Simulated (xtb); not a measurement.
# doublet C2H5NOZn+: levels of theory compared

We compute a comparison of 3 runs (GFN2-xTB, GFN0-xTB, GFN1-xTB) of doublet C2H5NOZn+. 

The results are computed with xtb 6.7.1.

17 further runs of the same task are left out: 17 set aside as unsound or not needed.

**1. The system as given**

C2H5NOZn+ has 10 atoms, charge +1, and is taken as a doublet. SMILES of the parent species: `C=[N][Zn][O]C`. Geometry: a GFN2-xTB relaxation, a rough one for these elements and not checked as a minimum. That shape belongs to the parent species and isn't relaxed for this state.

Bond lengths: C1–N2 1.241 Å, N2–Zn3 1.870 Å, Zn3–O4 1.755 Å, O4–C5 1.392 Å, C1–H6 1.096 Å, C1–H7 1.093 Å, C5–H8 1.096 Å, C5–H9 1.097 Å, C5–H10 1.096 Å. Some angles: C1–N2–Zn3 134.3°, N2–Zn3–O4 125.0°, Zn3–O4–C5 139.7°, N2–C1–H6 127.3°, N2–C1–H7 117.7°, O4–C5–H8 112.4°, O4–C5–H9 106.9°, O4–C5–H10 112.2°, H6–C1–H7 114.9°, H8–C5–H9 108.2°.

**2. Energy and gradient at GFN2-xTB (run 1)**

Input file mol.xyz:

```xyz
10

C      0.10773     2.33769     2.09620
N     -0.16143     1.25469     1.55243
Zn     0.33216     0.44318    -0.05827
O     -0.27292    -1.10040    -0.63495
C     -0.12250    -1.96220    -1.71811
H      0.76418     3.12738     1.71463
H     -0.35065     2.54808     3.06571
H     -0.38408    -1.48588    -2.67027
H     -0.80879    -2.80193    -1.55540
H      0.89631    -2.36061    -1.79197
```

Run with:

```sh
$ xtb mol.xyz --json --chrg 1 -u 1 --gfn2 --grad -P 1 > xtb.out
```

The program printed:

```text
* xtb version 6.7.1
[...]
          :  # basis functions                  25          :
[...]
          :  # electrons                        25          :
[...]
          :  Hamiltonian                  GFN2-xTB          :
[...]
          :  net charge                          1          :
          :  unpaired electrons                  1          :
[...]
   *** convergence criteria satisfied after 16 iterations ***
[...]
         ::                     SUMMARY                     ::
         :::::::::::::::::::::::::::::::::::::::::::::::::::::
         :: total energy             -13.813423717961 Eh    ::
         :: gradient norm              0.050269032132 Eh/a0 ::
         :: HOMO-LUMO gap              2.509317374422 eV    ::
         ::.................................................::
         :: SCC energy               -13.960126638435 Eh    ::
         :: -> isotropic ES            0.160987484130 Eh    ::
         :: -> anisotropic ES         -0.010749438623 Eh    ::
         :: -> anisotropic XC          0.013454160361 Eh    ::
         :: -> dispersion             -0.003642470818 Eh    ::
         :: repulsion energy           0.146702920474 Eh    ::
         :: add. restraining           0.000000000000 Eh    ::
         :: total charge               1.000000000015 e     ::
         :::::::::::::::::::::::::::::::::::::::::::::::::::::
[...]
        13        1.0129           -0.5930394             -16.1374 (HOMO)
        14                         -0.5008236             -13.6281 (LUMO)
[...]
     #   Z          covCN         q      C6AA      α(0)
     1   6 C        2.787     0.058    26.680     8.461
     2   7 N        1.693    -0.031    22.434     7.000
     3  30 Zn       1.559     0.353   120.864    21.476
     4   8 O        1.587    -0.232    17.897     5.709
     5   6 C        3.635     0.025    20.530     6.520
     6   1 H        0.924     0.184     1.184     1.702
     7   1 H        0.924     0.214     1.030     1.587
     8   1 H        0.924     0.120     1.615     1.987
     9   1 H        0.924     0.192     1.139     1.669
    10   1 H        0.924     0.117     1.640     2.003
[...]
molecular dipole:
                 x           y           z       tot (Debye)
 q only:        0.297       1.111       0.569
   full:        0.681       1.493       0.302       4.242
molecular quadrupole (traceless):
[...]
          | TOTAL ENERGY              -13.813423717961 Eh   |
          | GRADIENT NORM               0.050269032132 Eh/α |
          | HOMO-LUMO GAP               2.509317374422 eV   |
           -------------------------------------------------
[...]
```

Standard error:

```text
normal termination of xtb
```

It took 0.059 s on 1 thread of Intel Xeon Platinum 8488C (Sapphire Rapids), shared host.

**3. Energy and forces at GFN0-xTB (run 2)**

Input file input.xyz:

```xyz
10

C      0.107730     2.337690     2.096200
N     -0.161430     1.254690     1.552430
Zn     0.332160     0.443180    -0.058270
O     -0.272920    -1.100400    -0.634950
C     -0.122500    -1.962200    -1.718110
H      0.764180     3.127380     1.714630
H     -0.350650     2.548080     3.065710
H     -0.384080    -1.485880    -2.670270
H     -0.808790    -2.801930    -1.555400
H      0.896310    -2.360610    -1.791970
```

Run with:

```sh
$ xtb input.xyz --chrg 1 --uhf 1 --grad --gfn 0 --json -P 1 > run.log 2> xtb.err
```

The program printed:

```text
* xtb version 6.7.1
[...]
          :  # basis functions                  30          :
[...]
          :  # electrons                        25          :
[...]
 Zeroth order Hamiltonian       ...        0 min,  0.000 sec ( 13.577%)
[...]
         ::                     SUMMARY                     ::
         :::::::::::::::::::::::::::::::::::::::::::::::::::::
         :: total energy             -12.210826563259 Eh    ::
         :: gradient norm              0.036568303866 Eh/a0 ::
         :: HOMO-LUMO gap              3.283329174343 eV    ::
         ::.................................................::
         :: H0 energy                -13.692953085529 Eh    ::
         :: repulsion energy           0.154390185557 Eh    ::
         :: electrostat energy         1.351833852912 Eh    ::
         :: -> Gsolv                   0.000000000000 Eh    ::
         ::    -> Gsasa                0.000000000000 Eh    ::
         ::    -> Gshift               0.000000000000 Eh    ::
         :: dispersion energy         -0.001695555345 Eh    ::
         :: short-range corr.         -0.022401960855 Eh    ::
         :: add. restraining           0.000000000000 Eh    ::
         :: total charge               1.000000000000 e     ::
         :::::::::::::::::::::::::::::::::::::::::::::::::::::
[...]
        13        1.0040           -0.4086432             -11.1197 (HOMO)
        14                         -0.2879830              -7.8364 (LUMO)
[...]
     #   Z          covCN         q      C6AA      α(0)
     1   6 C        2.787     0.181    25.461     8.239
     2   7 N        1.693    -0.158    24.927     7.404
     3  30 Zn       1.559    -0.106   121.188    21.608
     4   8 O        1.587     0.079    13.443     4.957
     5   6 C        3.635    -0.187    27.437     7.618
     6   1 H        0.924     0.217     1.017     1.577
     7   1 H        0.924     0.221     0.998     1.562
     8   1 H        0.924     0.252     0.871     1.459
     9   1 H        0.924     0.249     0.880     1.467
    10   1 H        0.924     0.252     0.870     1.459
[...]
          | TOTAL ENERGY              -12.210826563259 Eh   |
          | GRADIENT NORM               0.036568303866 Eh/α |
          | HOMO-LUMO GAP               3.283329174343 eV   |
           -------------------------------------------------
[...]
```

Standard error:

```text
normal termination of xtb
```

Run time: 0.035 s. Hardware: 1 thread of Intel Xeon Platinum 8488C (Sapphire Rapids), shared host.

**4. Energy and forces at GFN1-xTB (run 3)**

Input file coord:

```
$coord
      0.203580195406      4.417593864276      3.961243902441  c
     -0.305058488298      2.371020471307      2.933667527653  n
      0.627691429556      0.837488823912     -0.110114341282  zn
     -0.515744053933     -2.079454627538     -1.199881602831  o
     -0.231491450267     -3.708020601741     -3.246757351981  c
      1.444090909917      5.909891687632      3.240181105067  h
     -0.662632465600      4.815173343636      5.793352277526  h
     -0.725806009946     -2.807906254059     -5.046078978804  h
     -1.528391592336     -5.294880320373     -2.939280014243  h
      1.693780422763     -4.460906387053     -3.386332523546  h
$end
```

Run with:

```sh
$ xtb --json --gfn 1 -c 1 -u 1 --grad -- coord | tee coord.out
```

The program printed:

```text
* xtb version 6.7.1
[...]
          :  # basis functions                  30          :
[...]
          :  # electrons                        25          :
[...]
          :  Hamiltonian                  GFN1-xTB          :
[...]
          :  net charge                          1          :
          :  unpaired electrons                  1          :
[...]
   *** convergence criteria satisfied after 13 iterations ***
[...]
         ::                     SUMMARY                     ::
         :::::::::::::::::::::::::::::::::::::::::::::::::::::
         :: total energy             -15.042308821398 Eh    ::
         :: gradient norm              0.030504205735 Eh/a0 ::
         :: HOMO-LUMO gap              2.922772388931 eV    ::
         ::.................................................::
         :: SCC energy               -15.187309029857 Eh    ::
         :: -> electrostatic           0.147355691497 Eh    ::
         :: repulsion energy           0.147509838638 Eh    ::
         :: dispersion energy         -0.002509630179 Eh    ::
         :: halogen bond corr.         0.000000000000 Eh    ::
         :: add. restraining           0.000000000000 Eh    ::
         :: total charge               1.000000000236 e     ::
         :::::::::::::::::::::::::::::::::::::::::::::::::::::
[...]
        13        1.0005           -0.6030289             -16.4093 (HOMO)
        14                         -0.4956190             -13.4865 (LUMO)
[...]
     #   Z sym  total        # sym  WBO       # sym  WBO       # sym  WBO
 ---------------------------------------------------------------------------
     1   6 c    3.923 --     2 n    2.072     6 h    0.899     7 h    0.885
     2   7 n    3.094 --     1 c    2.072     3 zn   0.713     4 o    0.121
     3  30 zn   1.830 --     4 o    0.940     2 n    0.713
     4   8 o    2.176 --     5 c    1.009     3 zn   0.940     2 n    0.121
     5   6 c    3.887 --     4 o    1.009    10 h    0.959     8 h    0.954
                             9 h    0.871
     6   1 h    0.971 --     1 c    0.899
     7   1 h    0.969 --     1 c    0.885
     8   1 h    1.000 --     5 c    0.954
     9   1 h    0.975 --     5 c    0.871
    10   1 h    1.001 --     5 c    0.959
 ---------------------------------------------------------------------------
[...]
          | TOTAL ENERGY              -15.042308821398 Eh   |
          | GRADIENT NORM               0.030504205735 Eh/α |
          | HOMO-LUMO GAP               2.922772388931 eV   |
           -------------------------------------------------
[...]
```

Standard error:

```text
normal termination of xtb
```

Run time: 0.042 s. Hardware: 1 thread of Intel Xeon Platinum 8488C (Sapphire Rapids), shared host.

**5. Overview of the runs**

```tsv
run	level	energy (Eh)	HOMO energy (eV)	LUMO energy (eV)	dispersion energy (kJ/mol)	wall time
1	GFN2-xTB	-13.813424	-16.14	-13.63	-9.56	0.059 s
2	GFN0-xTB	-12.210827	-11.12	-7.84	-4.45	0.035 s
3	GFN1-xTB	-15.042309	-16.41	-13.49	-6.59	0.042 s
```

**6. Outcome**

| quantity | value |
| --- | --- |
| run 3: total energy | -15.04231 Eh |
| run 3: HOMO energy (partly filled) | -16.41 eV |
| run 3: LUMO energy | -13.49 eV |
| run 3: dispersion energy | -6.59 kJ/mol |
| run 3: largest force on an atom | 0.974 eV/Å |

**Reading.** Force-field and semi-empirical energies have zeros of their own, so their totals don't compare. All runs together took 0.14 s, the longest 0.059 s.
